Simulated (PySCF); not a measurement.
**C₃H₂BBrF₂: core binding energies at several levels of theory**

Aim: compute the core binding energies of C₃H₂BBrF₂ (`BC#CC(F)(F)Br`) at several levels, and see how far they spread and what each costs.

The runs use PySCF 2.14.0, with density-fitted response routines of our own; the level of theory stands in each step. All values are computed, except where a source is named. Atoms are numbered from 0 throughout.

### Step 1. Starting geometry

9 atoms, charge 0, multiplicity 1; geometry from: GFN2-xTB. The atoms were then displaced at random by about 0.01 Å, so the start is not that level's minimum.

Bonds of the start (Å): B0–C1 1.52, C1–C2 1.22, C2–C3 1.39, C3–F4 1.36, C3–F5 1.35, C3–Br6 2.01, B0–H7 1.15, B0–H8 1.17.

### Step 2. Relaxing the molecule at PBE0-D3(BJ)/def2-SVP

The job: settings as JSON, then the geometry in Å.

```
{"job": {"xc": "PBE0", "basis": "def2-SVP", "d3": "d3bj", "grid": 1, "shake": 0.01, "kind": "geom"}, "charge": 0, "multiplicity": 1}
B      2.329980     0.530040    -0.311010
C      0.861030     0.153080    -0.386160
C     -0.315580    -0.176830    -0.457060
C     -1.657180    -0.525000    -0.499970
F     -2.189430    -0.596060    -1.751100
F     -1.972620    -1.696970     0.085120
Br    -2.715330     0.874980     0.482960
H      2.973370     0.176010     0.569290
H      2.743560     1.243600    -1.134680
```

Launch:

```console
OMP_NUM_THREADS=1 python probes_run.py task.json out
```

One launch serves the whole session: the jobs run in the order shown.

The program printed:

```text
step   0  E = -2912.88483337  max force = 0.077097
step   1  E = -2912.89066558  max force = 0.033701
step   2  E = -2912.89240842  max force = 0.009380
step   3  E = -2912.89271520  max force = 0.001948
step   4  E = -2912.89276090  max force = 0.001725
step   5  E = -2912.89277281  max force = 0.001044
step   6  E = -2912.89278128  max force = 0.000292
optimisation converged
```

Run time: 42 s. Hardware: 1 thread of AMD EPYC 7R43, shared host; peak memory 0.52 GiB.

Relaxation path:

| step | energy from step 0 (eV) | largest force component (eV/Å) |
| --- | --- | --- |
| 0 | 0.0000 | 3.9645 |
| 1 | -0.1587 | 1.7330 |
| 2 | -0.2061 | 0.4823 |
| 3 | -0.2145 | 0.1002 |
| 4 | -0.2157 | 0.0887 |
| 5 | -0.2160 | 0.0537 |
| 6 | -0.2163 | 0.0150 |

Close pairs (by a distance rule), those that changed most:

| bond | before (Å) | after (Å) | change (Å) |
| --- | --- | --- | --- |
| C2–C3 | 1.387 | 1.456 | +0.069 |
| B0–H7 | 1.146 | 1.205 | +0.059 |
| C3–Br6 | 2.011 | 1.956 | -0.056 |
| B0–H8 | 1.166 | 1.205 | +0.040 |
| C3–F4 | 1.361 | 1.332 | -0.029 |
| C3–F5 | 1.347 | 1.333 | -0.015 |
| B0–C1 | 1.518 | 1.509 | -0.010 |
| C1–C2 | 1.224 | 1.221 | -0.003 |

The end geometry stands in the next job.

| at the end point | value |
| --- | --- |
| point group (found at 0.08 Å tolerance) | Cs |
| rotational constants (GHz, main isotopes) | 2.602, 1.073, 0.882 |
| dipole moment (D) | 1.11 |

### Step 3. X-ray photoelectron lines: SCAN, X2C

The job: settings as JSON, then the geometry in Å.

```
{"job": {"kind": "xps"}, "charge": 0, "multiplicity": 1}
B      2.295637     0.627864    -0.267181
C      0.857405     0.183599    -0.367417
C     -0.308020    -0.172761    -0.443393
C     -1.701168    -0.586391    -0.531323
F     -2.119926    -0.666253    -1.793512
F     -1.909840    -1.771578     0.040914
Br    -2.779122     0.753420     0.400337
H      2.971402     0.254086     0.658351
H      2.755252     1.353897    -1.112200
```

Method: delta-SCF UKS SCAN, pcX-2 on the ionised atom, pcseg-1 elsewhere, spin-free X2C.

The program printed:

```text
ground state, core basis on atom 0 (B), 152 functions
  cycle   1  E = -2938.52833735  |g| = 7.66e-01
  cycle   2  E = -2938.09418588  |g| = 1.61e+00
  cycle   3  E = -2938.60982422  |g| = 3.63e-01
  cycle   4  E = -2938.64578451  |g| = 9.37e-02
  cycle   5  E = -2938.64809325  |g| = 2.49e-02
  cycle   6  E = -2938.64825586  |g| = 8.06e-03
  cycle   7  E = -2938.64828131  |g| = 1.39e-03
  cycle   8  E = -2938.64828185  |g| = 4.01e-04
  E(ground) = -2938.79276854 Eh
hole in B 1s of atom 0
  cycle   1  E = -2930.99667018  |g| = 1.15e+00
  cycle   2  E = -2928.67374039  |g| = 1.98e+00
  cycle   3  E = -2930.93628332  |g| = 7.88e-01
  cycle   4  E = -2931.28885940  |g| = 4.87e-01
  cycle   5  E = -2930.88851123  |g| = 7.28e-01
  cycle   6  E = -2931.41075771  |g| = 1.07e-01
  cycle   7  E = -2931.42064701  |g| = 7.64e-02
  cycle   8  E = -2931.42203375  |g| = 6.65e-02
  cycle   9  E = -2931.42365528  |g| = 5.59e-02
  cycle  10  E = -2931.42679448  |g| = 2.34e-02
  cycle  11  E = -2931.42744118  |g| = 1.02e-02
  cycle  12  E = -2931.42748125  |g| = 6.75e-03
  cycle  13  E = -2931.42751255  |g| = 2.14e-03
  cycle  14  E = -2931.42752028  |g| = 9.80e-04
  cycle  15  E = -2931.42752227  |g| = 6.48e-04
  cycle  16  E = -2931.42752087  |g| = 2.50e-04
  E(ion) = -2931.57119009 Eh   <S^2> = 1.1973   hole on atom = 1.000   binding energy = 196.509 eV
ground state, core basis on atom 1 (C), 152 functions
  cycle   1  E = -2938.66124317  |g| = 6.01e-02
  cycle   2  E = -2938.66003765  |g| = 7.05e-02
  cycle   3  E = -2938.66036328  |g| = 6.15e-02
  cycle   4  E = -2938.66139676  |g| = 3.38e-03
  cycle   5  E = -2938.66139949  |g| = 7.33e-04
  cycle   6  E = -2938.66139907  |g| = 1.97e-04
  E(ground) = -2938.80527006 Eh
hole in C 1s of atom 1
  cycle   1  E = -2927.37962269  |g| = 1.51e+00
  cycle   2  E = -2922.68045489  |g| = 2.70e+00
  cycle   3  E = -2927.38685623  |g| = 9.06e-01
  cycle   4  E = -2927.69440262  |g| = 7.25e-01
  cycle   5  E = -2927.89549394  |g| = 3.55e-01
  cycle   6  E = -2927.95538604  |g| = 1.16e-01
  cycle   7  E = -2927.96050116  |g| = 4.14e-02
  cycle   8  E = -2927.96136795  |g| = 1.12e-02
  cycle   9  E = -2927.96155137  |g| = 9.29e-03
  cycle  10  E = -2927.96167077  |g| = 5.95e-03
  cycle  11  E = -2927.96180817  |g| = 3.25e-03
  cycle  12  E = -2927.96184408  |g| = 1.54e-03
  cycle  13  E = -2927.96184614  |g| = 1.27e-03
  cycle  14  E = -2927.96184771  |g| = 7.67e-04
  cycle  15  E = -2927.96184870  |g| = 3.49e-04
  E(ion) = -2928.10432844 Eh   <S^2> = 0.8516   hole on atom = 1.000   binding energy = 291.187 eV
ground state, core basis on atom 2 (C), 152 functions
  cycle   1  E = -2938.66239262  |g| = 6.39e-02
  cycle   2  E = -2938.66078348  |g| = 8.30e-02
  cycle   3  E = -2938.66168633  |g| = 5.87e-02
  cycle   4  E = -2938.66258212  |g| = 1.36e-02
  cycle   5  E = -2938.66263292  |g| = 1.46e-03
  cycle   6  E = -2938.66263367  |g| = 2.85e-04
  E(ground) = -2938.80689587 Eh
hole in C 1s of atom 2
  cycle   1  E = -2927.36091426  |g| = 1.52e+00
  cycle   2  E = -2924.40151631  |g| = 2.57e+00
  cycle   3  E = -2927.58797894  |g| = 6.98e-01
  cycle   4  E = -2927.43420971  |g| = 8.72e-01
  cycle   5  E = -2927.91701504  |g| = 1.91e-01
  cycle   6  E = -2927.93880818  |g| = 1.30e-01
  cycle   7  E = -2927.94500210  |g| = 3.50e-02
  cycle   8  E = -2927.94589034  |g| = 1.21e-02
  cycle   9  E = -2927.94615574  |g| = 7.83e-03
  cycle  10  E = -2927.94630886  |g| = 7.25e-03
  cycle  11  E = -2927.94642217  |g| = 3.77e-03
  cycle  12  E = -2927.94645759  |g| = 1.71e-03
  cycle  13  E = -2927.94646051  |g| = 9.04e-04
  cycle  14  E = -2927.94646142  |g| = 4.82e-04
  E(ion) = -2928.08935537 Eh   <S^2> = 0.8690   hole on atom = 1.000   binding energy = 291.639 eV
ground state, core basis on atom 3 (C), 152 functions
  cycle   1  E = -2938.67068453  |g| = 6.62e-02
  cycle   2  E = -2938.66860237  |g| = 9.52e-02
  cycle   3  E = -2938.67014169  |g| = 5.54e-02
  cycle   4  E = -2938.67094193  |g| = 1.44e-02
  cycle   5  E = -2938.67098654  |g| = 1.11e-03
  cycle   6  E = -2938.67098674  |g| = 2.29e-04
  E(ground) = -2938.81313345 Eh
hole in C 1s of atom 3
  cycle   1  E = -2927.16169315  |g| = 1.51e+00
  cycle   2  E = -2917.87445127  |g| = 3.94e+00
  cycle   3  E = -2924.86506344  |g| = 1.80e+00
  cycle   4  E = -2927.43658356  |g| = 6.90e-01
  cycle   5  E = -2927.63386579  |g| = 3.95e-01
  cycle   6  E = -2927.71969753  |g| = 1.42e-01
  cycle   7  E = -2927.72376624  |g| = 1.11e-01
  cycle   8  E = -2927.73018407  |g| = 2.15e-02
  cycle   9  E = -2927.73047901  |g| = 6.41e-03
  cycle  10  E = -2927.73050897  |g| = 3.55e-03
  cycle  11  E = -2927.73051945  |g| = 1.86e-03
  cycle  12  E = -2927.73052487  |g| = 1.69e-03
  cycle  13  E = -2927.73052891  |g| = 8.73e-04
  cycle  14  E = -2927.73053059  |g| = 4.88e-04
  E(ion) = -2927.87181172 Eh   <S^2> = 0.7818   hole on atom = 1.000   binding energy = 297.729 eV
ground state, core basis on atom 4 (F), 152 functions
  cycle   1  E = -2938.70188516  |g| = 1.19e-01
  cycle   2  E = -2938.70138724  |g| = 7.20e-02
  cycle   3  E = -2938.70143992  |g| = 6.99e-02
  cycle   4  E = -2938.70210757  |g| = 4.32e-03
  cycle   5  E = -2938.70211088  |g| = 1.80e-03
  cycle   6  E = -2938.70211322  |g| = 9.33e-04
  cycle   7  E = -2938.70211389  |g| = 1.38e-04
  E(ground) = -2938.84702890 Eh
hole in F 1s of atom 4
  cycle   1  E = -2912.28739697  |g| = 2.58e+00
  cycle   2  E = -2910.93563671  |g| = 2.62e+00
  cycle   3  E = -2912.27202322  |g| = 1.21e+00
  cycle   4  E = -2912.79663934  |g| = 8.57e-01
  cycle   5  E = -2913.16033594  |g| = 2.47e-01
  cycle   6  E = -2913.18271241  |g| = 1.23e-01
  cycle   7  E = -2913.19070182  |g| = 3.50e-02
  cycle   8  E = -2913.19146809  |g| = 7.75e-03
  cycle   9  E = -2913.19148645  |g| = 4.43e-03
  cycle  10  E = -2913.19149807  |g| = 1.15e-03
  cycle  11  E = -2913.19149881  |g| = 6.07e-04
  cycle  12  E = -2913.19149837  |g| = 2.77e-04
  E(ion) = -2913.34241339 Eh   <S^2> = 0.7579   hole on atom = 1.000   binding energy = 694.016 eV
```

It took 24 s on 1 thread of AMD EPYC 7R43, shared host; peak memory 0.49 GiB.

The holes in one table. −ε is the ground-state orbital energy:

| hole | stands for | environment | ΔSCF (eV) | −ε (eV) | ⟨S²⟩ |
| --- | --- | --- | --- | --- | --- |
| B1s on B0 | B0 | boron bonded to C, 2 H | 196.51 (doubtful) | 181.3 | 1.197 |
| C1s on C1 | C1 | alkyne carbon | 291.19 (doubtful) | 274.6 | 0.852 |
| C1s on C2 | C2 | alkyne carbon | 291.64 (doubtful) | 275.2 | 0.869 |
| C1s on C3 | C3 | propargylic fully substituted sp3 carbon bonded to Br and 2 F | 297.73 | 280.8 | 0.782 |
| F1s on F4 | F4, F5 | fluorine of a CF2 group | 694.02 | 668.4 | 0.758 |

Each hole run stands for the others of its class of like atoms.

Doubtful: the ion did not converge, its hole moved, or its ⟨S²⟩ is well above 0.75.

### Step 4. Core holes by ΔSCF: B3LYP, X2C

The job, as its differences from that of step 3:

```diff
@@ -1,2 +1,2 @@
-{"job": {"kind": "xps"}, "charge": 0, "multiplicity": 1}
+{"job": {"kind": "xps", "xc": "B3LYP"}, "charge": 0, "multiplicity": 1}
 B      2.295637     0.627864    -0.267181
```

Method: delta-SCF UKS B3LYP, pcX-2 on the ionised atom, pcseg-1 elsewhere, spin-free X2C.

The program printed:

```text
ground state, core basis on atom 0 (B), 152 functions
  cycle   1  E = -2938.67970115  |g| = 8.26e-01
  cycle   2  E = -2938.30211095  |g| = 1.60e+00
  cycle   3  E = -2938.80305823  |g| = 2.66e-01
  cycle   4  E = -2938.81971264  |g| = 8.99e-02
  cycle   5  E = -2938.82176023  |g| = 1.67e-02
  cycle   6  E = -2938.82183837  |g| = 3.90e-03
  cycle   7  E = -2938.82184687  |g| = 6.57e-04
  cycle   8  E = -2938.82184564  |g| = 1.22e-04
  E(ground) = -2938.82502693 Eh
hole in B 1s of atom 0
  cycle   1  E = -2931.15640175  |g| = 1.15e+00
  cycle   2  E = -2929.05920542  |g| = 1.89e+00
  cycle   3  E = -2931.21144801  |g| = 7.06e-01
  cycle   4  E = -2931.49780158  |g| = 4.00e-01
  cycle   5  E = -2931.48935837  |g| = 3.44e-01
  cycle   6  E = -2931.57845796  |g| = 6.62e-02
  cycle   7  E = -2931.58152556  |g| = 3.89e-02
  cycle   8  E = -2931.58258831  |g| = 1.64e-02
  cycle   9  E = -2931.58293428  |g| = 1.06e-02
  cycle  10  E = -2931.58322183  |g| = 8.43e-03
  cycle  11  E = -2931.58351950  |g| = 5.30e-03
  cycle  12  E = -2931.58353655  |g| = 2.69e-03
  cycle  13  E = -2931.58354307  |g| = 4.84e-04
  E(ion) = -2931.58672951 Eh   <S^2> = 0.9843   hole on atom = 1.000   binding energy = 196.964 eV
ground state, core basis on atom 1 (C), 152 functions
  cycle   1  E = -2938.83250381  |g| = 4.45e-02
  cycle   2  E = -2938.83226726  |g| = 3.57e-02
  cycle   3  E = -2938.83226008  |g| = 3.65e-02
  cycle   4  E = -2938.83258482  |g| = 6.98e-03
  cycle   5  E = -2938.83259977  |g| = 7.53e-04
  cycle   6  E = -2938.83259744  |g| = 1.79e-04
  E(ground) = -2938.83578740 Eh
hole in C 1s of atom 1
  cycle   1  E = -2927.55613420  |g| = 1.51e+00
  cycle   2  E = -2923.69447526  |g| = 2.71e+00
  cycle   3  E = -2927.74328634  |g| = 7.63e-01
  cycle   4  E = -2927.93345988  |g| = 6.34e-01
  cycle   5  E = -2928.09523932  |g| = 2.54e-01
  cycle   6  E = -2928.12496727  |g| = 6.30e-02
  cycle   7  E = -2928.12642623  |g| = 2.29e-02
  cycle   8  E = -2928.12668008  |g| = 5.14e-03
  cycle   9  E = -2928.12672026  |g| = 3.61e-03
  cycle  10  E = -2928.12673874  |g| = 2.24e-03
  cycle  11  E = -2928.12675415  |g| = 8.56e-04
  cycle  12  E = -2928.12675626  |g| = 2.62e-04
  E(ion) = -2928.12996039 Eh   <S^2> = 0.7838   hole on atom = 1.000   binding energy = 291.320 eV
ground state, core basis on atom 2 (C), 152 functions
  cycle   1  E = -2938.83378687  |g| = 4.81e-02
  cycle   2  E = -2938.83292070  |g| = 6.37e-02
  cycle   3  E = -2938.83368951  |g| = 3.16e-02
  cycle   4  E = -2938.83394376  |g| = 2.82e-03
  cycle   5  E = -2938.83394654  |g| = 3.67e-04
  E(ground) = -2938.83716995 Eh
hole in C 1s of atom 2
  cycle   1  E = -2927.53814785  |g| = 1.52e+00
  cycle   2  E = -2925.65786143  |g| = 2.33e+00
  cycle   3  E = -2927.94682250  |g| = 4.93e-01
  cycle   4  E = -2927.94488737  |g| = 5.21e-01
  cycle   5  E = -2928.09943494  |g| = 1.40e-01
  cycle   6  E = -2928.10855778  |g| = 7.44e-02
  cycle   7  E = -2928.11095196  |g| = 1.62e-02
  cycle   8  E = -2928.11115839  |g| = 4.50e-03
  cycle   9  E = -2928.11122815  |g| = 3.39e-03
  cycle  10  E = -2928.11125756  |g| = 2.18e-03
  cycle  11  E = -2928.11126768  |g| = 5.88e-04
  cycle  12  E = -2928.11126819  |g| = 1.50e-04
  E(ion) = -2928.11448260 Eh   <S^2> = 0.7877   hole on atom = 1.000   binding energy = 291.779 eV
ground state, core basis on atom 3 (C), 152 functions
  cycle   1  E = -2938.84026731  |g| = 5.43e-02
  cycle   2  E = -2938.83995245  |g| = 5.46e-02
  cycle   3  E = -2938.84046219  |g| = 1.88e-02
  cycle   4  E = -2938.84049182  |g| = 1.30e-02
  cycle   5  E = -2938.84053445  |g| = 1.41e-03
  cycle   6  E = -2938.84053571  |g| = 2.09e-04
  E(ground) = -2938.84390279 Eh
hole in C 1s of atom 3
  cycle   1  E = -2927.33637915  |g| = 1.52e+00
  cycle   2  E = -2922.20992942  |g| = 3.50e+00
  cycle   3  E = -2927.57218163  |g| = 7.38e-01
  cycle   4  E = -2927.65114500  |g| = 7.10e-01
  cycle   5  E = -2927.88852407  |g| = 1.57e-01
  cycle   6  E = -2927.89606263  |g| = 8.88e-02
  cycle   7  E = -2927.89957228  |g| = 1.19e-02
  cycle   8  E = -2927.89964483  |g| = 3.32e-03
  cycle   9  E = -2927.89964980  |g| = 1.48e-03
  cycle  10  E = -2927.89965344  |g| = 8.49e-04
  cycle  11  E = -2927.89965455  |g| = 4.01e-04
  E(ion) = -2927.90302498 Eh   <S^2> = 0.7661   hole on atom = 1.000   binding energy = 297.716 eV
ground state, core basis on atom 4 (F), 152 functions
  cycle   1  E = -2938.87883808  |g| = 8.65e-02
  cycle   2  E = -2938.87848392  |g| = 6.50e-02
  cycle   3  E = -2938.87885372  |g| = 3.93e-02
  cycle   4  E = -2938.87905065  |g| = 1.03e-02
  cycle   5  E = -2938.87907961  |g| = 1.14e-03
  cycle   6  E = -2938.87907900  |g| = 4.44e-04
  E(ground) = -2938.88214395 Eh
hole in F 1s of atom 4
  cycle   1  E = -2912.47808482  |g| = 2.60e+00
  cycle   2  E = -2911.89929240  |g| = 2.40e+00
  cycle   3  E = -2913.02117970  |g| = 8.41e-01
  cycle   4  E = -2913.15635527  |g| = 6.78e-01
  cycle   5  E = -2913.37453604  |g| = 1.59e-01
  cycle   6  E = -2913.38531101  |g| = 6.40e-02
  cycle   7  E = -2913.38731523  |g| = 1.16e-02
  cycle   8  E = -2913.38738261  |g| = 3.21e-03
  cycle   9  E = -2913.38738832  |g| = 1.03e-03
  cycle  10  E = -2913.38738797  |g| = 3.88e-04
  E(ion) = -2913.39060748 Eh   <S^2> = 0.7552   hole on atom = 1.000   binding energy = 693.660 eV
```

Wall time 40 s (1 thread of AMD EPYC 7R43, shared host); peak memory 0.68 GiB.

Binding energies by hole, beside the orbital energy of the ground state; the difference holds orbital relaxation and, for a density functional, its self-interaction error:

| hole | stands for | environment | ΔSCF (eV) | −ε (eV) | ⟨S²⟩ |
| --- | --- | --- | --- | --- | --- |
| B1s on B0 | B0 | boron bonded to C, 2 H | 196.96 (doubtful) | 184.9 | 0.984 |
| C1s on C1 | C1 | alkyne carbon | 291.32 | 277.9 | 0.784 |
| C1s on C2 | C2 | alkyne carbon | 291.78 | 278.5 | 0.788 |
| C1s on C3 | C3 | propargylic fully substituted sp3 carbon bonded to Br and 2 F | 297.72 | 284.2 | 0.766 |
| F1s on F4 | F4, F5 | fluorine of a CF2 group | 693.66 | 673.7 | 0.755 |

Each hole run stands for the others of its class of like atoms.

Doubtful: the ion did not converge, its hole moved, or its ⟨S²⟩ is well above 0.75.

(Continued in part 2 of 4.)
